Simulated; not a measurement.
# AsRu2: one candidate structure

Where does AsRu2 go from the start given, CaC2 type (I4/mmm, No. 139)?

Program: an electronic-structure code. Level of theory: DFT PBE, scalar-relativistic, plane waves, PAW. These are calculated values, not measurements.

### 1 The structure to begin with

It takes space group I4/mmm (No. 139, tetragonal). Conventional cell: a = 3.915 Å, b = 3.915 Å, c = 6.422 Å, α = 90.00°, β = 90.00°, γ = 90.00°. As (site symmetry 4/mmm) is surrounded by 10 Ru at 2.61 to 2.83 Å. Ru (site symmetry 4mm) has 1 Ru at 1.19 Å as nearest neighbours.

Coordinates:

```cif
data_structure
_symmetry_space_group_name_H-M 'I4/mmm'
_symmetry_Int_Tables_number 139
_cell_length_a 3.9153
_cell_length_b 3.9153
_cell_length_c 6.4215
_cell_angle_alpha 90.000
_cell_angle_beta 90.000
_cell_angle_gamma 90.000
_cell_volume 98.44
loop_
_atom_site_label
_atom_site_type_symbol
_atom_site_symmetry_multiplicity
_atom_site_Wyckoff_symbol
_atom_site_fract_x
_atom_site_fract_y
_atom_site_fract_z
_atom_site_occupancy
As1 As 2 a 0.00000 0.00000 0.00000 1
Ru1 Ru 4 e 0.50000 0.50000 0.09300 1
```

### 2 Probe: one point at the start

Contents of input.yaml:

```yaml
crystal:
  lattice:
    - [-1.9576608301, 1.9576608301, 3.2107650633]
    - [1.9576608301, -1.9576608301, 3.2107650633]
    - [1.9576608301, 1.9576608301, -3.2107650633]
  atoms:
    - { symbol: As, position: [0.0, 0.0, 0.0] }
    - { symbol: Ru, position: [0.593, 0.593, 0.0] }
    - { symbol: Ru, position: [0.407, 0.407, 0.0] }
basis:
  ecutwfc: 420
kpoints:
  mp_grid: { grid: [6, 6, 6] }
hamiltonian:
  xc: pbe
scf:
  occupations: { method: gaussian, width: 0.1 }
  lower_state_search: "off"
output:
  forces: true
  stress: true
  eigenvalues: true
```

Command:

```
$ dft run input.yaml --threads 1 --pin off --max-ram 2560MiB --backend cpu --events-out ev --progress --plain --runs-dir out
```

What it wrote (excerpt; [...] marks lines left out):

```text
[...]
SCF converged after 12 iterations
Free energy (F): -16531.055637 eV
[...]
E sigma→0 (E₀):  -16531.044882 eV
Entropy (-TS):   -0.021509 eV (-7.170 meV/atom)
Fermi energy:    18.439795 eV
[...]
--- Forces (eV/Å), atoms counted from 1 ---
  atom   1  As    -0.00000000     0.00000000     0.00000000
  atom   2  Ru    -0.00000000    -0.00000000   418.08123726
  atom   3  Ru     0.00000000    -0.00000000  -418.08123726
[...]
--- Stress (GPa, compression-positive) ---
       19.962436       0.000000       0.000000
        0.000000      19.962436      -0.000000
        0.000000      -0.000000    1655.298234
  P = ⅓ Tr σ = 565.0744 GPa (5650.744 kbar)
--- Band table (eV; the first three rows and the last of 30) ---
[...]
```

Run time: 6.8 s. Hardware: 1 thread of Arm Neoverse V1, shared host; peak memory 0.34 GiB.

From the probe: pressure 565.1 GPa, largest force 418.08 eV/Å, gap on this mesh none (metal). Stress or forces are large, so a loose relaxation on a coarse mesh comes first.

### 3 Rough relaxation on the coarse mesh

Changes to input.yaml since step 2:

```diff
@@ -22 +22,6 @@
   eigenvalues: true
+relax:
+  adjacent_minimum: "off"
+  f_tol: 0.04
+  max_steps: 70
+  cell: { stress_tol: 0.4 }
```

Command:

```
$ dft run input.yaml --threads 1 --pin off --max-ram 2560MiB --backend cpu --events-out ev --progress --plain --runs-dir out
```

What it wrote:

```text
Warning: RAYON_NUM_THREADS=1 ignored (pool sized by the plan → 1); use --threads N
Engine: dft, aarch64-unknown-linux-gnu
Pseudopotentials: kind: paw
Pseudopotential: As, paw, valence charge 15, recommended cutoff 420 eV (normal), As.paw
Pseudopotential: Ru, paw, valence charge 16, recommended cutoff 420 eV (normal), Ru.paw
Functional definition: PBE
  parameter kappa = 0.804
  parameter beta = 0.06672455060314922
  exchange = pbe_x(kappa = kappa, mu = beta*pi^2/3)
  correlation = pbe_c(beta = beta)
Crystal: 3 atoms, lattice volume = 49.220 Å³
Basis set: ecut = 420 eV, 951 PW (Γ), exchange–correlation on 60×60×60 points (8 copies of the dense FFT grid, shifted against one another)
Bands: 29, of which v1, the nominal top of the filled ones, is band 24 counted from 1 (23 counted from 0)
Symmetry: 16 space group operations
Space group: I4/mmm (ITA 139), of the structure as read, at distance tolerance 3.7e-5 Å
k-points: 30 of 216
Non-local potential: As, projectors of the file, l = 0: 2, l = 1: 2, l = 2: 3, l = 3: 1
Non-local potential: Ru, projectors of the file, l = 0: 3, l = 1: 2, l = 2: 2, l = 3: 1
PAW form: soft (Blöchl's): semilocal exchange-correlation on the pseudo side does not see the compensation charge
PAW one-centre angular grid: As, 590 points (default); XC on 64 Gauss nodes
PAW one-centre angular grid: Ru, 590 points (default); XC on 64 Gauss nodes
Initial density: superposition of atomic densities (neutral atoms: chi_scale 0, normalization atom), corrected by the library's trained network
Initial wavefunctions: pseudopotential atomic-orbital guess
Functional: x = pbe(κ = 0.804, μ = 0.2195149727645171), c = pbe(β = 0.06672455060314922)
SCF iter   1: F=—  HF=-17754.668050 eV  |F-HF|=—  |Δ(HF+E_count)|=         —  Δρ=2.06e0  dr2=2.05e3  ethr=1.77e-3  ⟨swp⟩=19.9  Hψ=9691  notcnv=0
preconditioner: auto → LDOS  [metal: Δε(μ)=0.002 eV  Ē_g=17.587 eV  σ=0.100 eV  W_gap=0.01  n_scr=14 (ndim 8)  ℏωp=30.4 eV  f_vac=0.346  D(μ)=8.71/eV (n_scr^D=152)  β→1.0]
SCF iter   2: F=—  HF=-16720.756747 eV  |F-HF|=—  |Δ(HF+E_count)|=    1.03e3  Δρ=1.02e0  dr2=4.48e2  ethr=1.77e-3  ⟨swp⟩=17.2  Hψ=11299  notcnv=0  defer=41
SCF iter   3: F=—  HF=-16543.108702 eV  |F-HF|=—  |Δ(HF+E_count)|=    1.78e2  Δρ=2.62e-1  dr2=4.63e1  ethr=1.77e-3  ⟨swp⟩=10.7  Hψ=6260  notcnv=1  defer=20
SCF iter   4: F=—  HF=-16531.705956 eV  |F-HF|=—  |Δ(HF+E_count)|=    1.14e1  Δρ=9.98e-2  dr2=2.88e0  ethr=1.77e-3  ⟨swp⟩=8.3  Hψ=3263  notcnv=0  defer=29
SCF iter   5: F=—  HF=-16531.083525 eV  |F-HF|=—  |Δ(HF+E_count)|=   6.22e-1  Δρ=3.31e-2  dr2=4.35e-1  ethr=1.77e-3  ⟨swp⟩=5.1  Hψ=2211  notcnv=0  defer=31
SCF iter   6: F=—  HF=-16531.054312 eV  |F-HF|=—  |Δ(HF+E_count)|=   2.92e-2  Δρ=9.41e-3  dr2=1.86e-2  ethr=9.27e-4  ⟨swp⟩=4.0  Hψ=1653  notcnv=0  defer=30
SCF iter   7: F=—  HF=-16531.057350 eV  |F-HF|=—  |Δ(HF+E_count)|=   3.04e-3  Δρ=4.90e-3  dr2=1.22e-2  ethr=3.95e-5  ⟨swp⟩=2.0  Hψ=1291  notcnv=0  defer=30
SCF iter   8: F=—  HF=-16531.055837 eV  |F-HF|=—  |Δ(HF+E_count)|=   1.51e-3  Δρ=9.76e-4  dr2=1.63e-4  ethr=2.59e-5  ⟨swp⟩=2.5  Hψ=1210  notcnv=0  defer=30
SCF iter   9: F=—  HF=-16531.055635 eV  |F-HF|=—  |Δ(HF+E_count)|=   2.02e-4  Δρ=4.89e-4  dr2=4.70e-5  ethr=3.46e-7  ⟨swp⟩=2.1  Hψ=1511  notcnv=0  defer=30
SCF iter  10: F=—  HF=-16531.055638 eV  |F-HF|=—  |Δ(HF+E_count)|=   3.37e-6  Δρ=1.55e-4  dr2=1.03e-5  ethr=1.00e-7  ⟨swp⟩=2.8  Hψ=1539  notcnv=0  defer=30
SCF iter  11: F=—  HF=-16531.055637 eV  |F-HF|=—  |Δ(HF+E_count)|=   1.51e-6  Δρ=5.47e-5  dr2=1.22e-6  ethr=2.20e-8  ⟨swp⟩=1.3  Hψ=863  notcnv=0  defer=30
SCF iter  12: F=-16531.055637 eV  HF=-16531.055637 eV  |F-HF|=2.13e-8  |Δ(HF+E_count)|=   1.90e-7  Δρ=8.48e-6  dr2=2.87e-8  ethr=2.13e-10  ⟨swp⟩=12.7  Hψ=6158  notcnv=0
SCF 1 converged in 12 iterations: F = -16531.055637 eV  dr2 = 2.87e-8
relax step   1: F+E_penalty+E_count = -16531.05563651 eV  Δ(F+E_penalty+E_count) = +0.000e0 eV  max|allowed force component| = 4.181e2 eV/Å  Δτ_max = 0.0000 Å  P = +565.074 GPa  Ω = 49.220 Å³  (12 SCF iters, dr2 threshold 1.00e-7 eV, accepted)
Crystal: 3 atoms, lattice volume = 50.129 Å³
Basis set: ecut = 420 eV, 991 PW (Γ), exchange–correlation on 60×60×60 points (8 copies of the dense FFT grid, shifted against one another)
Initial density: handed on by an earlier stage of this run
Initial wavefunctions: those handed on with the density
SCF iter   1: F=—  HF=-16601.796004 eV  |F-HF|=—  |Δ(HF+E_count)|=         —  Δρ=1.45e-1  dr2=4.47e0  ethr=3.10e-3  ⟨swp⟩=5.2  Hψ=3932  notcnv=0
preconditioner: auto → Kerker (q_TF=auto, 2.699 Å⁻¹)  [metal: Δε(μ)=0.087 eV  Ē_g=8.313 eV  σ=0.100 eV  W_gap=0.40  n_scr=14 (ndim 8)  ℏωp=24.0 eV  f_vac=0.000  D(μ)=1.09/eV (n_scr^D=10)]
SCF iter   2: F=—  HF=-16601.860834 eV  |F-HF|=—  |Δ(HF+E_count)|=   6.48e-2  Δρ=7.11e-2  dr2=1.22e0  ethr=3.10e-3  ⟨swp⟩=2.0  Hψ=1740  notcnv=0  defer=30
preconditioner: auto → none  [insulator: Δε(μ)=0.156 eV  Ē_g=8.314 eV  σ=0.100 eV  W_gap=0.53  n_scr=14 (ndim 8)  ℏωp=24.0 eV  f_vac=0.000  D(μ)=1.27/eV (n_scr^D=10)  ε∞_Penn≈9.4]
SCF iter   3: F=—  HF=-16601.745555 eV  |F-HF|=—  |Δ(HF+E_count)|=   1.15e-1  Δρ=8.64e-3  dr2=3.13e-2  ethr=2.59e-3  ⟨swp⟩=2.8  Hψ=1619  notcnv=0  defer=30
SCF iter   4: F=—  HF=-16601.741329 eV  |F-HF|=—  |Δ(HF+E_count)|=   4.23e-3  Δρ=2.37e-3  dr2=9.62e-4  ethr=6.67e-5  ⟨swp⟩=2.1  Hψ=1892  notcnv=0  defer=27
SCF iter   5: F=—  HF=-16601.741892 eV  |F-HF|=—  |Δ(HF+E_count)|=   5.63e-4  Δρ=3.68e-4  dr2=2.96e-5  ethr=2.05e-6  ⟨swp⟩=2.2  Hψ=1479  notcnv=0  defer=27
SCF iter   6: F=—  HF=-16601.741917 eV  |F-HF|=—  |Δ(HF+E_count)|=   2.46e-5  Δρ=7.03e-5  dr2=2.83e-6  ethr=6.30e-8  ⟨swp⟩=2.0  Hψ=1476  notcnv=0  defer=27
SCF iter   7: F=-16601.741916 eV  HF=-16601.741916 eV  |F-HF|=1.64e-7  |Δ(HF+E_count)|=   4.75e-7  Δρ=2.40e-5  dr2=1.97e-7  ethr=6.38e-10  ⟨swp⟩=9.9  Hψ=4304  notcnv=0
SCF 2 converged in 7 iterations: F = -16601.741916 eV  dr2 = 1.97e-7
relax step   2: F+E_penalty+E_count = -16601.74191615 eV  Δ(F+E_penalty+E_count) = -7.069e1 eV  max|allowed force component| = 4.654e1 eV/Å  Δτ_max = 0.1950 Å  P = +95.061 GPa  Ω = 50.129 Å³  energy of the carried Pulay correction = -2.049e-2 eV  (7 SCF iters, dr2 threshold 3.00e-7 eV, accepted)
Crystal: 3 atoms, lattice volume = 52.048 Å³
Basis set: ecut = 420 eV, 1023 PW (Γ), exchange–correlation on 60×60×60 points (8 copies of the dense FFT grid, shifted against one another)
iter 1 solved again at ethr=1.00e-4 eV; its pass at ethr=3.10e-3 eV (dr2=4.72e-2 eV) is discarded
SCF iter   1: F=—  HF=-16604.625484 eV  |F-HF|=—  |Δ(HF+E_count)|=         —  Δρ=1.19e-2  dr2=4.78e-2  ethr=1.00e-4  ⟨swp⟩=1.3  Hψ=4442  notcnv=0
preconditioner: auto → Kerker (q_TF=auto, 2.682 Å⁻¹)  [metal: Δε(μ)=0.060 eV  Ē_g=7.744 eV  σ=0.100 eV  W_gap=0.33  n_scr=14 (ndim 8)  ℏωp=23.6 eV  f_vac=0.000  D(μ)=1.84/eV (n_scr^D=14)]
SCF iter   2: F=—  HF=-16604.618791 eV  |F-HF|=—  |Δ(HF+E_count)|=   6.69e-3  Δρ=5.39e-3  dr2=1.07e-2  ethr=1.00e-4  ⟨swp⟩=1.8  Hψ=1184  notcnv=0
SCF iter   3: F=—  HF=-16604.616450 eV  |F-HF|=—  |Δ(HF+E_count)|=   2.34e-3  Δρ=8.58e-4  dr2=4.51e-4  ethr=2.28e-5  ⟨swp⟩=2.3  Hψ=1442  notcnv=0
SCF iter   4: F=—  HF=-16604.616429 eV  |F-HF|=—  |Δ(HF+E_count)|=   2.10e-5  Δρ=2.88e-4  dr2=5.81e-5  ethr=9.60e-7  ⟨swp⟩=2.0  Hψ=1452  notcnv=0
SCF iter   5: F=—  HF=-16604.616403 eV  |F-HF|=—  |Δ(HF+E_count)|=   2.57e-5  Δρ=1.25e-4  dr2=1.45e-5  ethr=1.24e-7  ⟨swp⟩=2.0  Hψ=1062  notcnv=0
SCF iter   6: F=—  HF=-16604.616399 eV  |F-HF|=—  |Δ(HF+E_count)|=   4.22e-6  Δρ=5.35e-5  dr2=8.94e-7  ethr=3.10e-8  ⟨swp⟩=2.0  Hψ=1319  notcnv=0
SCF iter   7: F=-16604.616399 eV  HF=-16604.616399 eV  |F-HF|=1.07e-8  |Δ(HF+E_count)|=   2.51e-7  Δρ=1.20e-5  dr2=7.56e-8  ethr=6.38e-10  ⟨swp⟩=5.1  Hψ=3720  notcnv=0
SCF 3 converged in 7 iterations: F = -16604.616399 eV  dr2 = 7.56e-8
relax step   3: F+E_penalty+E_count = -16604.61639916 eV  Δ(F+E_penalty+E_count) = -2.874e0 eV  max|allowed force component| = 3.322e1 eV/Å  Δτ_max = 0.0103 Å  P = +63.984 GPa  Ω = 52.048 Å³  energy of the carried Pulay correction = -6.254e-2 eV  (7 SCF iters, dr2 threshold 3.00e-7 eV, accepted)
[... from here on, the SCF cycles and remarks between the steps are left out ...]
relax step   4: F+E_penalty+E_count = -16608.58639764 eV  Δ(F+E_penalty+E_count) = -3.970e0 eV  max|allowed force component| = 1.524e1 eV/Å  Δτ_max = 0.0390 Å  P = +23.635 GPa  Ω = 53.677 Å³  energy of the carried Pulay correction = -9.704e-2 eV  (7 SCF iters, dr2 threshold 3.00e-7 eV, accepted)
relax step   5: F+E_penalty+E_count = -16611.60316409 eV  Δ(F+E_penalty+E_count) = -3.017e0 eV  max|allowed force component| = 1.300e0 eV/Å  Δτ_max = 0.1829 Å  P = -12.146 GPa  Ω = 54.013 Å³  energy of the carried Pulay correction = -1.040e-1 eV  (8 SCF iters, dr2 threshold 3.00e-7 eV, accepted)
relax step   6: F+E_penalty+E_count = -16612.16903772 eV  Δ(F+E_penalty+E_count) = -5.659e-1 eV  max|allowed force component| = 8.378e-1 eV/Å  Δτ_max = 0.0247 Å  P = -5.244 GPa  Ω = 48.993 Å³  energy of the carried Pulay correction = +5.173e-3 eV  (7 SCF iters, dr2 threshold 3.00e-7 eV, accepted)
relax step   7: F+E_penalty+E_count = -16612.35125118 eV  Δ(F+E_penalty+E_count) = -1.822e-1 eV  max|allowed force component| = 1.956e-1 eV/Å  Δτ_max = 0.0286 Å  P = +7.922 GPa  Ω = 44.570 Å³  energy of the carried Pulay correction = +1.111e-1 eV  (7 SCF iters, dr2 threshold 3.00e-7 eV, accepted)
relax step   8: F+E_penalty+E_count = -16612.33492552 eV  Δ(F+E_penalty+E_count) = +1.633e-2 eV  max|allowed force component| = 3.734e-1 eV/Å  Δτ_max = 0.0052 Å  P = -0.758 GPa  Ω = 45.963 Å³  energy of the carried Pulay correction = +7.665e-2 eV  (6 SCF iters, dr2 threshold 3.00e-7 eV, accepted)
relax step   9: F+E_penalty+E_count = -16612.34489857 eV  Δ(F+E_penalty+E_count) = -9.973e-3 eV  max|allowed force component| = 2.884e-2 eV/Å  Δτ_max = 0.0141 Å  P = -0.573 GPa  Ω = 46.488 Å³  energy of the carried Pulay correction = +6.394e-2 eV  (6 SCF iters, dr2 threshold 3.00e-7 eV, accepted)
relax step  10: F+E_penalty+E_count = -16612.35084101 eV  Δ(F+E_penalty+E_count) = -5.942e-3 eV  max|allowed force component| = 9.856e-4 eV/Å  Δτ_max = 0.0009 Å  P = -0.012 GPa  Ω = 46.271 Å³  energy of the carried Pulay correction = +6.918e-2 eV  (6 SCF iters, dr2 threshold 3.00e-7 eV, accepted)
relax step  11: F+E_penalty+E_count = -16612.35826867 eV  Δ(F+E_penalty+E_count) = -7.428e-3 eV  max|allowed force component| = 6.796e-3 eV/Å  Δτ_max = 0.0000 Å  P = -3.472 GPa  Ω = 46.271 Å³  stress off target by 3.78e0 GPa  SCF on the basis re-selected at this cell (its energy is not comparable with the rows above)  (6 SCF iters)
relax step  12: F+E_penalty+E_count = -16612.37124872 eV  Δ(F+E_penalty+E_count) = -1.298e-2 eV  max|allowed force component| = 8.004e-3 eV/Å  Δτ_max = 0.0011 Å  P = +0.108 GPa  Ω = 45.230 Å³  energy of the carried Pulay correction = +2.610e-4 eV  (6 SCF iters, dr2 threshold 3.00e-7 eV, accepted)
iter 1 solved again at ethr=4.33e-8 eV; its pass at ethr=3.10e-3 eV (dr2=2.03e-5 eV) is discarded
SCF iter   1: F=—  HF=-16612.370945 eV  |F-HF|=—  |Δ(HF+E_count)|=         —  Δρ=5.05e-5  dr2=1.81e-7  ethr=4.33e-8  ⟨swp⟩=3.0  Hψ=5711  notcnv=0
preconditioner: auto → Kerker (q_TF=auto, 2.746 Å⁻¹)  [metal: Δε(μ)=0.056 eV  Ē_g=6.974 eV  σ=0.100 eV  W_gap=0.31  n_scr=14 (ndim 8)  ℏωp=25.3 eV  f_vac=0.000  D(μ)=3.08/eV (n_scr^D=32)]
SCF iter   2: F=—  HF=-16612.370944 eV  |F-HF|=—  |Δ(HF+E_count)|=   2.19e-7  Δρ=2.68e-5  dr2=5.63e-8  ethr=3.84e-10  ⟨swp⟩=2.4  Hψ=1460  notcnv=0
SCF iter   3: F=—  HF=-16612.370944 eV  |F-HF|=—  |Δ(HF+E_count)|=   3.07e-8  Δρ=7.39e-6  dr2=5.91e-9  ethr=1.20e-10  ⟨swp⟩=2.0  Hψ=1582  notcnv=0
iter 4 did not close the SCF: its close was put off for the readings that it lacked (scf_convergence_deferred on its scf_iter line)
SCF iter   4: F=-16612.370944 eV  HF=-16612.370944 eV  |F-HF|=1.93e-10  |Δ(HF+E_count)|=   2.04e-9  Δρ=1.18e-6  dr2=4.96e-10  ethr=1.26e-11  ⟨swp⟩=2.1  Hψ=1301  notcnv=0
iter 5 did not close the SCF: its close was put off for the readings that it lacked (scf_convergence_deferred on its scf_iter line)
SCF iter   5: F=-16612.370944 eV  HF=-16612.370944 eV  |F-HF|=1.46e-11  |Δ(HF+E_count)|=  8.37e-11  Δρ=3.54e-7  dr2=4.23e-11  ethr=1.05e-12  ⟨swp⟩=2.2  Hψ=1357  notcnv=0
SCF iter   6: F=-16612.370944 eV  HF=-16612.370944 eV  |F-HF|=3.64e-12  |Δ(HF+E_count)|=  3.64e-12  Δρ=6.76e-8  dr2=1.19e-12  ethr=1.00e-12  ⟨swp⟩=2.0  Hψ=2525  notcnv=0
SCF 13 converged in 6 iterations: F = -16612.370944 eV  dr2 = 1.19e-12
relax step  13: F+E_penalty+E_count = -16612.37094438 eV  Δ(F+E_penalty+E_count) = +3.043e-4 eV  max|allowed force component| = 7.889e-3 eV/Å  Δτ_max = 0.0000 Å  P = +0.123 GPa  Ω = 45.230 Å³  stress off target by 2.43e-1 GPa  SCF on the basis re-selected at this cell (its energy is not comparable with the rows above)  (6 SCF iters)
basis re-selected at this cell: Δ(F+E_penalty+E_count) = +3.043e-4 eV, ΔP = +0.015 GPa vs the last step (what re-selecting the basis moved, of the pressure what is left beyond the Pulay correction that the steps carried, after the strain that the cell walked since its last selection, with what the two solves' SCF thresholds leave and, on support functions, any second-order correction that the steps lacked; it is no measure of the basis error at this ecutwfc). This SCF's stress stands 2.43e-1 GPa from its target on what of the cell is left free (relax.cell.stress_tol is 4.00e-1 GPa) and its largest allowed force component is 7.89e-3 eV/Å (relax.f_tol is 4.00e-2 eV/Å): within both
SCF converged after 6 iterations
Free energy (F): -16612.370944 eV
Harris-Foulkes:  -16612.370944 eV  (|F-HF|=3.64e-12)
Internal energy: -16612.355550 eV  (E = F + TS)
E sigma→0 (E₀):  -16612.363247 eV
Entropy (-TS):   -0.015394 eV (-5.131 meV/atom)
Fermi energy:    19.374185 eV
--- Per-component energies (eV) ---
  E_band       = -331.946078
  E_kinetic    = 1135.498694
  E_local      = -4077.546637  (includes V_loc(G=0)·N_el)
  E_nonlocal   = 21.808039
  E_hartree    = 1681.113239
  E_xc         = -459.944176
  E_vxc        = -557.304658  (∫ρ·V_xc dr)
  E_paw        = -8760.210184  (= ΣΔE_a)
  E_vpaw       = -216.627685  (= ΣTr[D̂ρ^β])
  E_aug_tail   = -0.000350  (compensation charges beyond the density's cutoff)
  E_ewald      = -6153.074176
  E_smearing   = -0.015394  (= −TS)
  E_closure    = 0.000000  (closes the sum)
  Σ components = -16612.370944   (vs F -16612.370944, Δ=0.00e0)
--- Forces (eV/Å), atoms counted from 1 ---
  atom   1  As     0.00000000     0.00000000     0.00000000
  atom   2  Ru     0.00000000     0.00000000     0.00788901
  atom   3  Ru    -0.00000000     0.00000000    -0.00788901
  max |Σ_I F_I| component: 1.19e-17 eV/Å
--- Stress (GPa, compression-positive) ---
        0.063032      -0.000000       0.000000
       -0.000000       0.063032      -0.000000
        0.000000      -0.000000       0.243135
  P = ⅓ Tr σ = 0.1231 GPa (1.231 kbar)
--- Band table (eV; the first three rows and the last of 30) ---
  k-point 0: bands = ["-53.2542", "-53.0967", "-23.8004", "-23.1875", "-23.1875", "-23.1808", "-22.9392", "-22.9392", "-16.8285", "-16.8276", "-16.7783", "-16.7783", "-16.7778", "6.1180", "13.8300", "15.3007", "15.3007", "15.5807", "16.2496", "16.4902", "18.0610", "18.1616", "18.1616", "20.2839", "20.5934", "23.0400", "23.0400", "24.7602", "24.9285"]
  k-point 1: bands = ["-53.2423", "-53.1071", "-23.7970", "-23.2430", "-23.2064", "-23.0534", "-23.0283", "-22.9358", "-16.8284", "-16.8250", "-16.7802", "-16.7785", "-16.7780", "6.6092", "14.1912", "14.2761", "14.4418", "15.9348", "16.4314", "17.3288", "17.3757", "18.2911", "18.7404", "19.7215", "20.5055", "22.3399", "22.9436", "23.7569", "26.6642"]
  k-point 2: bands = ["-53.2185", "-53.1280", "-23.7764", "-23.2442", "-23.2356", "-23.2176", "-22.9289", "-22.9174", "-16.8294", "-16.8200", "-16.7821", "-16.7789", "-16.7781", "7.5763", "13.4422", "14.4641", "14.5511", "16.1648", "16.6364", "16.7160", "16.7769", "18.2800", "18.7435", "19.1060", "20.1956", "22.6548", "23.5016", "24.3087", "24.8108"]
  k-point 29: bands = ["-53.1860", "-53.1654", "-23.7177", "-23.2689", "-23.2471", "-23.2471", "-22.8773", "-22.8773", "-16.8284", "-16.8277", "-16.7850", "-16.7807", "-16.7807", "7.0346", "12.6665", "14.8267", "15.4155", "16.4519", "16.4519", "16.8633", "18.7828", "18.7828", "18.8776", "18.9745", "18.9745", "19.2944", "19.6836", "24.7507", "28.0631"]
--- Relaxed structure (11 steps of the walk, 11 accepted, 2 SCFs on fresh bases) ---
  F+E_penalty+E_count = -16612.37094438 eV   max|allowed force component| = 7.889e-3 eV/Å   (the final SCF, on the basis selected at the relaxed cell)
  cell:  # Å, volume = 45.2302 Å³
    - [-1.7484169511334335, 1.7484169511334338, 3.6989496224790592]
    - [1.7484169511334335, -1.7484169511334338, 3.6989496224790592]
    - [1.7484169511334335, 1.7484169511334338, -3.6989496224790592]
  atoms:
    - { symbol: As, position: [4.952599006660784e-18, 4.952599006660777e-18, -6.824643721960853e-33] }
    - { symbol: Ru, position: [0.6692608854096335, 0.6692608854096335, 3.3396176433019054e-33] }
    - { symbol: Ru, position: [0.3307391145903665, 0.3307391145903665, 3.4608052294946245e-33] }
```

Run time: 42 s. Hardware: 1 thread of Arm Neoverse V1, shared host; peak memory 0.35 GiB.

The steps of the relaxation:

```
step  E - E(step 1) (eV/cell)  largest force component (eV/Å)  pressure (GPa)  volume (Å³)
   1                   0.0000                        418.0812          565.07        49.22
   2                 -70.6863                         46.5352           95.06        50.13
   3                 -73.5608                         33.2170           63.98        52.05
   4                 -77.5308                         15.2386           23.63        53.68
   5                 -80.5475                          1.3003          -12.15        54.01
   6                 -81.1134                          0.8378           -5.24        48.99
   7                 -81.2956                          0.1956            7.92        44.57
   8                 -81.2793                          0.3734           -0.76        45.96
   9                 -81.2893                          0.0288           -0.57        46.49
  10                 -81.2952                          0.0010           -0.01        46.27
  11                 -81.3026                          0.0068           -3.47        46.27
  12                 -81.3156                          0.0080            0.11        45.23
  13                 -81.3153                          0.0079            0.12        45.23
```

Step 1 is the start. Steps 11, 13 each repeat the geometry before them on a plane-wave basis chosen anew, so the energy can jump there without any move. The walk judges its steps with a correction for the finite basis (Pulay term) that this column leaves out, so accepted steps can climb here and lower ones be refused.

Lengths and angles in the start's conventional setting:

|  | before | after | change |
| --- | --- | --- | --- |
| a (Å) | 3.915 | 3.497 | -10.7 % |
| b (Å) | 3.915 | 3.497 | -10.7 % |
| c (Å) | 6.422 | 7.398 | +15.2 % |
| volume (Å³/atom) | 16.41 | 15.08 | -8.1 % |
| shortest distance (Å) | 1.194 | 2.447 | +104.9 % |
| space group (0.01 Å) | I4/mmm | I4/mmm | same |

Forces and stress were held to the start's 16 operations: a distortion of lower symmetry was not tested.

(Part 1 of 2 ends here.)
